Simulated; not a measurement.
This script drives the program's Python interface.

`neb.py`:
```python
"""Path and barrier for turning a threefold group of H5NSn."""

from dataclasses import dataclass

import dft
import numpy as np


@dataclass(frozen=True)
class Options:
    basis_set: str = "def2-SVP"
    functional: str = "B3LYP"


cfg = Options()

h5nsn = (
    dft.Crystal.molecule()
    .atom("N", [-0.5203, -1.2738, 0.1235])
    .atom("Sn", [0.07, 0.7096, -0.1412])
    .atom("H", [0.0241, -1.8277, -0.4843])
    .atom("H", [-0.3087, -1.4682, 1.1049])
    .atom("H", [-0.1205, 1.1707, -1.8342])
    .atom("H", [-0.8731, 1.7918, 0.8771])
    .atom("H", [1.7898, 0.8296, 0.3085])
)

setup = (
    h5nsn.calculation()
    .basis(gaussian=cfg.basis_set)
    .functional(cfg.functional)
)
symbols = [site.symbol for site in h5nsn.cartesian_sites]
start = np.array([site.position_ang for site in h5nsn.cartesian_sites], dtype=float)
report = setup.relax(force_tolerance=0.005, max_steps=100).run(threads=1, pin="off").report
end = np.array(report["positions_ang"])

# a third of a turn moves each of the three like atoms to the place of the next
first, second, third = [4, 5, 6]
turned = end.copy()
turned[[first, second, third]] = end[[second, third, first]]
listed = lambda xyz: [{"symbol": s, "position_ang": p.tolist()} for s, p in zip(symbols, xyz)]
deck = setup.input().to_dict()
deck["crystal"]["atoms"] = listed(end)
deck["neb"] = {"final_atoms": listed(turned), "images": 4, "initial_path": "idpp", "f_tol": 0.03, "max_iterations": 40}
rounds = []
band = dft.Session.from_dict(deck).plan().execute(on_event=lambda e: rounds.append(e["data"]) if e["event"] == "neb_iteration" else None)
for each in rounds:
    print(f"round {each['iteration']:2d}  largest band force {each['band_force_max_ev_ang']:.4f} eV/A")
images = rounds[-1]["images"]
for image in images:
    print(f"s = {image['path_coordinate_ang']:6.3f} A   {23.060548 * (image['lagrangian_ev'] - images[0]['lagrangian_ev']):8.3f} kcal/mol")
```

It is started by `python neb.py`. How long does it take on 1 thread of Arm Neoverse V1 (shared host), and how much memory does it need?

It took about 2.4 min, with a peak of 0.2 GiB, for 2 runs of the engine.

`python neb.py` gives:
```text
round  1  largest band force 0.9483 eV/A
round  2  largest band force 0.3148 eV/A
round  3  largest band force 0.1148 eV/A
round  4  largest band force 0.0502 eV/A
round  5  largest band force 0.0416 eV/A
round  6  largest band force 0.0262 eV/A
s =  0.000 A      0.000 kcal/mol
s =  0.398 A      0.141 kcal/mol
s =  0.795 A      0.471 kcal/mol
s =  1.193 A      0.652 kcal/mol
s =  1.773 A      0.308 kcal/mol
s =  2.354 A     -0.000 kcal/mol
```

Reading the output:
- These settings explore the input space; basis and method may be short of convergence.
- The energies are electronic: no zero-point or thermal terms, and the basis set is short of its limit.
- def2 sets replace the cores of elements past krypton by effective core potentials.
- b3lyp holds the VWN-RPA fit, as in Gaussian; the form of ORCA and Turbomole is b3lyp5.

(Lines on the test bed's own set-up are left out of the output.)
